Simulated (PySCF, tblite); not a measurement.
# C₆H₁₂Ge: geometry, infrared bands and NMR shifts

Wanted: the infrared bands and NMR shifts of C₆H₁₂Ge (`CCC1=C[CH2][GeH2][CH2]1`), by calculation.

Programs: tblite 0.8.0 and PySCF 2.14.0, with density-fitted response routines of our own. Each step states its level of theory. These are calculated values for one molecule in the gas phase, unless marked as measured. Atoms count from 0, in the outputs and in this text.

## (1) The starting structure

19 atoms, charge 0, multiplicity 1; geometry from: force field or distance geometry start.

Bonds of the start (Å): C0–C1 1.54, C1–C2 1.50, C2–C3 1.34, C3–C4 1.50, C4–Ge5 1.93, Ge5–C6 1.93, C6–C2 1.51, C0–H7 1.11, C0–H8 1.11, C0–H9 1.10, C1–H10 1.11, C1–H11 1.10, C3–H12 1.09, C4–H13 1.11, C4–H14 1.10, Ge5–H15 1.56, Ge5–H16 1.54, C6–H17 1.10, C6–H18 1.12.

## (2) Relaxing the molecule with GFN2-xTB

The job: settings as JSON, then the geometry in Å.

```
{"job": {"kind": "relax", "xc": "GFN2-xTB", "basis": "xTB"}, "charge": 0, "multiplicity": 1}
C      2.568400     0.027000     0.505000
C      1.646200     0.308800    -0.698700
C      0.212300     0.074900    -0.332300
C     -0.284700    -1.154000    -0.146700
C     -1.732800    -1.331300     0.209200
Ge    -2.446800     0.459200     0.233500
C     -0.741500     1.243400    -0.229200
H      2.487500    -1.027900     0.824100
H      2.286500     0.682500     1.359600
H      3.609700     0.237000     0.230500
H      1.934500    -0.356000    -1.539100
H      1.796400     1.353900    -1.011300
H      0.350100    -2.034200    -0.212200
H     -2.238200    -1.931800    -0.581100
H     -1.843400    -1.797100     1.200100
H     -2.889500     0.869500     1.675500
H     -3.492500     0.682700    -0.877400
H     -0.820600     1.765000    -1.197500
H     -0.411400     1.937700     0.580500
```

The run is started by

```bash
> OMP_NUM_THREADS=1 python probes_run.py task.json out
```

One launch serves the whole session: the jobs run in the order shown.

What it wrote:

```text
step      E/eV     max force
  0    -567.19397    1.321
  1    -567.28344    0.633
  2    -567.32918    0.505
  3    -567.35580    0.460
  4    -567.38940    0.427
  5    -567.40634    0.364
  6    -567.42275    0.389
  7    -567.43273    0.253
  8    -567.43875    0.155
  9    -567.44156    0.083
 10    -567.44275    0.064
 11    -567.44346    0.061
 12    -567.44425    0.071
 13    -567.44507    0.067
 14    -567.44568    0.054
 15    -567.44598    0.030
 16    -567.44611    0.023
 17    -567.44620    0.022
 18    -567.44628    0.020
 19    -567.44638    0.026
 20    -567.44650    0.035
 21    -567.44666    0.044
 22    -567.44685    0.041
 23    -567.44702    0.031
 24    -567.44719    0.031
 25    -567.44735    0.037
 26    -567.44756    0.039
 27    -567.44783    0.050
 28    -567.44817    0.061
 29    -567.44859    0.064
 30    -567.44907    0.059
 31    -567.44958    0.050
 32    -567.45009    0.047
 33    -567.45059    0.052
 34    -567.45103    0.046
 35    -567.45137    0.043
 36    -567.45165    0.045
 37    -567.45196    0.041
 38    -567.45244    0.064
 39    -567.45325    0.101
 40    -567.45432    0.105
 41    -567.45531    0.070
 42    -567.45596    0.060
 43    -567.45642    0.053
 44    -567.45688    0.070
 45    -567.45728    0.052
 46    -567.45754    0.044
 47    -567.45775    0.044
 48    -567.45798    0.039
 49    -567.45849    0.037
 50    -567.45871    0.036
 51    -567.45896    0.039
 52    -567.45920    0.039
 53    -567.45960    0.056
 54    -567.46004    0.076
 55    -567.46044    0.077
 56    -567.46081    0.060
 57    -567.46126    0.046
 58    -567.46187    0.062
 59    -567.46262    0.077
 60    -567.46345    0.081
 61    -567.46430    0.080
 62    -567.46503    0.111
 63    -567.46617    0.069
 64    -567.46737    0.060
 65    -567.46806    0.068
 66    -567.46865    0.061
 67    -567.46928    0.056
 68    -567.46978    0.035
 69    -567.47005    0.058
 70    -567.47026    0.048
 71    -567.47047    0.048
 72    -567.47084    0.032
 73    -567.47098    0.030
 74    -567.47115    0.026
 75    -567.47127    0.023
 76    -567.47143    0.027
 77    -567.47159    0.037
 78    -567.47171    0.035
 79    -567.47183    0.021
 80    -567.47189    0.015
 81    -567.47193    0.011
 82    -567.47197    0.012
 83    -567.47200    0.010
 84    -567.47203    0.011
 85    -567.47206    0.009
```

Along the way: (not every step is listed)

| step | energy from step 0 (eV) | largest force (eV/Å) |
| --- | --- | --- |
| 0 | 0.0000 | 1.3206 |
| 1 | -0.0895 | 0.6327 |
| 2 | -0.1352 | 0.5054 |
| 3 | -0.1618 | 0.4604 |
| 4 | -0.1954 | 0.4273 |
| 5 | -0.2124 | 0.3640 |
| 6 | -0.2288 | 0.3891 |
| 7 | -0.2388 | 0.2525 |
| 8 | -0.2448 | 0.1548 |
| 15 | -0.2520 | 0.0305 |
| 22 | -0.2529 | 0.0412 |
| 29 | -0.2546 | 0.0643 |
| 36 | -0.2577 | 0.0446 |
| 43 | -0.2624 | 0.0533 |
| 50 | -0.2647 | 0.0359 |
| 57 | -0.2673 | 0.0464 |
| 64 | -0.2734 | 0.0595 |
| 71 | -0.2765 | 0.0482 |
| 78 | -0.2777 | 0.0349 |
| 80 | -0.2779 | 0.0151 |
| 81 | -0.2780 | 0.0114 |
| 82 | -0.2780 | 0.0121 |
| 83 | -0.2780 | 0.0104 |
| 84 | -0.2781 | 0.0112 |
| 85 | -0.2781 | 0.0090 |

Close pairs (by a distance rule), those that changed most:

| bond | before (Å) | after (Å) | change (Å) |
| --- | --- | --- | --- |
| Ge5–H15 | 1.563 | 1.506 | -0.058 |
| C4–Ge5 | 1.928 | 1.981 | +0.053 |
| Ge5–C6 | 1.933 | 1.979 | +0.046 |
| Ge5–H16 | 1.542 | 1.505 | -0.037 |
| C0–H8 | 1.113 | 1.087 | -0.026 |
| C6–H18 | 1.117 | 1.091 | -0.026 |
| C4–H13 | 1.114 | 1.091 | -0.022 |
| C1–H10 | 1.110 | 1.092 | -0.018 |

The next job starts from the end point, and lists it.

## (3) Infrared spectrum with GFN2-xTB

The job: settings as JSON, then the geometry in Å.

```
{"job": {"kind": "ir", "xc": "GFN2-xTB", "basis": "xTB"}, "charge": 0, "multiplicity": 1}
C      2.516883     0.373920     0.515385
C      1.659840     0.103147    -0.722191
C      0.212022    -0.078227    -0.366511
C     -0.380882    -1.263230    -0.319907
C     -1.826928    -1.401389     0.055883
Ge    -2.398993     0.474360     0.333985
C     -0.580031     1.160365    -0.037017
H      2.435051    -0.452699     1.217585
H      2.196013     1.284138     1.016265
H      3.561463     0.488983     0.234445
H      2.028003    -0.796875    -1.219080
H      1.762579     0.941251    -1.416599
H      0.161983    -2.169621    -0.553405
H     -2.377042    -1.912113    -0.736369
H     -1.927807    -2.015957     0.952378
H     -2.912955     0.782029     1.715420
H     -3.453124     0.958368    -0.625223
H     -0.543325     1.860360    -0.873709
H     -0.142553     1.672439     0.821202
```

What it wrote:

```text
mode    cm-1     km/mol
  1      19.0      0.84
  2      45.3      0.29
  3     156.4      2.08
  4     197.9      0.15
  5     270.4      2.13
  6     333.3      0.84
  7     335.5     11.77
  8     389.9     23.62
  9     475.2      9.67
 10     519.4      6.62
 11     538.1     15.93
 12     606.6    101.65
 13     650.6      6.55
 14     688.1     71.72
 15     733.4    108.68
 16     788.1      1.72
 17     818.4      3.67
 18     833.8      7.78
 19     845.6    212.49
 20     861.3     43.23
 21    1002.1     13.56
 22    1018.0     10.64
 23    1069.5      5.69
 24    1083.8      4.96
 25    1087.6      2.55
 26    1107.8      9.30
 27    1142.7      0.50
 28    1185.9     18.43
 29    1227.0     10.57
 30    1240.3      1.02
 31    1308.1      7.81
 32    1325.1      0.07
 33    1408.7      1.04
 34    1440.5      2.95
 35    1449.0      4.01
 36    1484.3      0.38
 37    1503.0      2.59
 38    1505.5      2.24
 39    1727.7     12.30
 40    1935.2    306.42
 41    2002.2    548.76
 42    2937.8     47.17
 43    2943.2     27.53
 44    2957.9     35.72
 45    2963.0     20.36
 46    2967.9     56.03
 47    2978.5     36.79
 48    3029.7     57.85
 49    3034.7     40.80
 50    3039.7     27.32
 51    3051.2     82.04
```

The strongest bands and the atoms that carry them (share of the mass-weighted mode):

| cm⁻¹ | km/mol | atoms |
| --- | --- | --- |
| 607 | 101.7 | H15 42 %, H16 40 % |
| 688 | 71.7 | C6 28 %, C1 14 %, C4 14 % |
| 733 | 108.7 | C4 17 %, H13 17 %, H14 14 %, H12 11 % |
| 846 | 212.5 | H16 43 %, H15 42 % |
| 1935 | 306.4 | H15 52 %, H16 47 % |
| 2002 | 548.8 | H16 52 %, H15 46 % |
| 3030 | 57.9 | H9 82 % |
| 3051 | 82.0 | H12 92 % |

## (4) NMR shieldings: PBE0/pcSseg-1

Same as in step 3 but for these lines:

```diff
@@ -1,2 +1,2 @@
-{"job": {"kind": "ir", "xc": "GFN2-xTB", "basis": "xTB"}, "charge": 0, "multiplicity": 1}
+{"job": {"kind": "nmr", "xc": "PBE0", "basis": "pcSseg-1"}, "charge": 0, "multiplicity": 1}
 C      2.516883     0.373920     0.515385
```

Level: GIAO PBE0/pcSseg-1 NMR shielding, non-relativistic, gas phase.

What it wrote:

```text
coarse grid: 68160 points
cycle   1  E = -2311.9553466748  dE =  5.897e-02  |g| = 9.363e-01  |ddm| = 3.969e+00
cycle   2  E = -2311.9142994734  dE =  4.105e-02  |g| = 9.848e-01  |ddm| = 1.165e+00
cycle   3  E = -2312.0447966154  dE = -1.305e-01  |g| = 9.614e-02  |ddm| = 7.618e-01
cycle   4  E = -2312.0466225416  dE = -1.826e-03  |g| = 3.662e-02  |ddm| = 1.262e-01
cycle   5  E = -2312.0469315106  dE = -3.090e-04  |g| = 9.102e-03  |ddm| = 3.993e-02
cycle   6  E = -2312.0469489729  dE = -1.746e-05  |g| = 3.787e-03  |ddm| = 1.154e-02
cycle   7  E = -2312.0469525549  dE = -3.582e-06  |g| = 6.837e-04  |ddm| = 3.854e-03
final grid: 144752 points
cycle   8  E = -2312.0469056384  dE = -1.056e-08  |g| = 9.608e-04  |ddm| = 3.480e-03
cycle   9  E = -2312.0469052327  dE =  4.057e-07  |g| = 1.598e-03  |ddm| = 2.415e-03
cycle  10  E = -2312.0469058653  dE = -6.326e-07  |g| = 1.678e-04  |ddm| = 1.496e-03
cycle  11  E = -2312.0469058722  dE = -6.931e-09  |g| = 2.611e-05  |ddm| = 1.878e-04
cycle  12  E = -2312.0469058723  dE = -1.069e-10  |g| = 3.279e-06  |ddm| = 2.632e-05
converged SCF energy = -2312.0469058723

GIAO shielding tensors (ppm)
atom      isotropic    diamagn.    paramagn.     s11        s22        s33       span
  0 C      169.937     246.810     -76.873    153.502    170.075    186.233     32.731
  1 C      152.380     245.322     -92.943    139.417    144.878    172.845     33.428
  2 C       33.291     262.270    -228.979    -77.874     45.817    131.929    209.803
  3 C       54.468     254.622    -200.154    -39.858     77.202    126.059    165.917
  4 C      167.037     252.707     -85.670    147.386    159.369    194.355     46.969
  5 Ge    1454.676    2753.965   -1299.288   1322.543   1454.141   1587.344    264.801
  6 C      167.713     249.517     -81.804    144.644    164.305    194.191     49.547
  7 H       30.972      30.357       0.615     26.906     29.668     36.340      9.434
  8 H       30.362      30.381      -0.020     25.438     30.671     34.976      9.539
  9 H       30.541      27.883       2.659     26.243     27.297     38.085     11.841
 10 H       29.273      31.584      -2.311     24.513     29.015     34.293      9.781
 11 H       29.725      30.851      -1.126     25.847     28.888     34.440      8.593
 12 H       25.851      34.111      -8.260     22.751     26.142     28.658      5.908
 13 H       29.717      29.624       0.094     24.421     27.126     37.605     13.185
 14 H       29.753      30.111      -0.358     24.657     27.108     37.493     12.837
 15 H       27.427      28.739      -1.311     21.102     21.677     39.504     18.402
 16 H       27.442      28.776      -1.334     21.029     21.651     39.647     18.618
 17 H       30.185      30.837      -0.652     24.459     28.882     37.214     12.755
 18 H       29.603      31.368      -1.764     23.504     29.353     35.953     12.450
```

Run time: 97 s. Hardware: 1 thread of Intel Xeon at 2.50GHz, shared host; peak memory 0.85 GiB.

Shifts follow as δ = σ(reference) − σ, with reference shieldings (ppm) from runs at the same level and on the same kind of geometry: ¹H TMS 31.72, ¹³C TMS 186.9, ⁷³Ge GeMe4 1331. The references are single molecules in the gas phase. Atoms listed in one row are averaged.

| atoms | environment | σ (ppm) | δ (ppm) |
| --- | --- | --- | --- |
| C2 | fully substituted alkene carbon | 33.3 | 153.6 |
| C3 | alkene CH | 54.5 | 132.5 |
| C1 | allylic sp3 CH2 | 152.4 | 34.5 |
| C4 | allylic sp3 CH2 bonded to Ge | 167.0 | 19.9 |
| C6 | allylic sp3 CH2 bonded to Ge | 167.7 | 19.2 |
| C0 | methyl carbon | 169.9 | 17.0 |
| H12 | hydrogen on an alkene CH | 25.85 | 5.87 |
| H15, H16 | hydrogen on a germanium bonded to 2 C, in a 5-membered ring | 27.43 | 4.28 |
| H10, H11 | hydrogen on an allylic sp3 CH2 | 29.50 | 2.22 |
| H13, H14 | hydrogen on an allylic sp3 CH2 bonded to Ge | 29.73 | 1.98 |
| H17, H18 | hydrogen on an allylic sp3 CH2 bonded to Ge | 29.89 | 1.82 |
| H7, H8, H9 | hydrogen on a methyl carbon | 30.62 | 1.09 |
| Ge5 | germanium bonded to 2 C, 2 H, in a 5-membered ring | 1455 | -124 |

The run also stored atomic charges by several schemes (e):

| atoms | Mulliken | IAO | Hirshfeld | ESP fit |
| --- | --- | --- | --- | --- |
| C0 | -0.27 | -0.41 | -0.12 | -0.07 |
| C1 | -0.14 | -0.25 | -0.07 | -0.07 |
| C2 | -0.34 | 0.01 | 0.00 | 0.03 |
| C3 | -0.07 | -0.17 | -0.07 | -0.20 |
| C4 | -0.43 | -0.51 | -0.16 | -0.19 |
| Ge5 | 0.47 | 0.62 | 0.34 | 0.27 |
| C6 | -0.40 | -0.51 | -0.16 | -0.28 |

Mayer bond orders: C0–C1 1.04, C1–C2 1.05, C2–C3 1.85, C3–C4 1.01, C4–Ge5 0.94, Ge5–C6 0.94, C6–C2 1.00.

Ring of atoms C2, C3, C4, Ge5, C6: NICS(0) -3.1, NICS(1) -3.2, NICS(1)zz -1.2 ppm (means of both faces).

## (5) Outcome

| quantity | value |
| --- | --- |
| strongest single infrared mode (GFN2-xTB) | 2002 cm⁻¹, 549 km/mol |
| zero-point energy (GFN2-xTB) | 97.6 kcal/mol |
| ¹³C shifts against TMS (PBE0/pcSseg-1) | 153.6, 132.5, 34.5, 19.9, 19.2, 17.0 ppm |
| ¹H shifts against TMS (PBE0/pcSseg-1, means over atoms taken as alike) | 5.87, 4.28, 2.22, 1.98, 1.82, 1.09 ppm |
| ⁷³Ge shifts against GeMe4 (PBE0/pcSseg-1) | -124 ppm |

In words: Relaxing lowered the energy by 0.278 eV in 85 steps; the close pair that moved most is Ge5–H15, from 1.563 to 1.506 Å. No mode is imaginary among the 51: a minimum at this level. The strongest single mode, at 2002 cm⁻¹, moves mainly H16 and H15. Unscaled tight-binding wavenumbers are off by several per cent, some by more. Its intensities can rank the bands wrongly. H12 (hydrogen on an alkene CH) lies farthest downfield among hydrogen, at 5.87 ppm; a vinylic proton, deshielded by the sp2 carbon and the C=C anisotropy. At PBE0/pcSseg-1: The largest span, 265 ppm, is at Ge5, where the paramagnetic term is -1299 ppm. Spin-orbit coupling is left out, which matters for shieldings and couplings at and beside the heavy atoms.
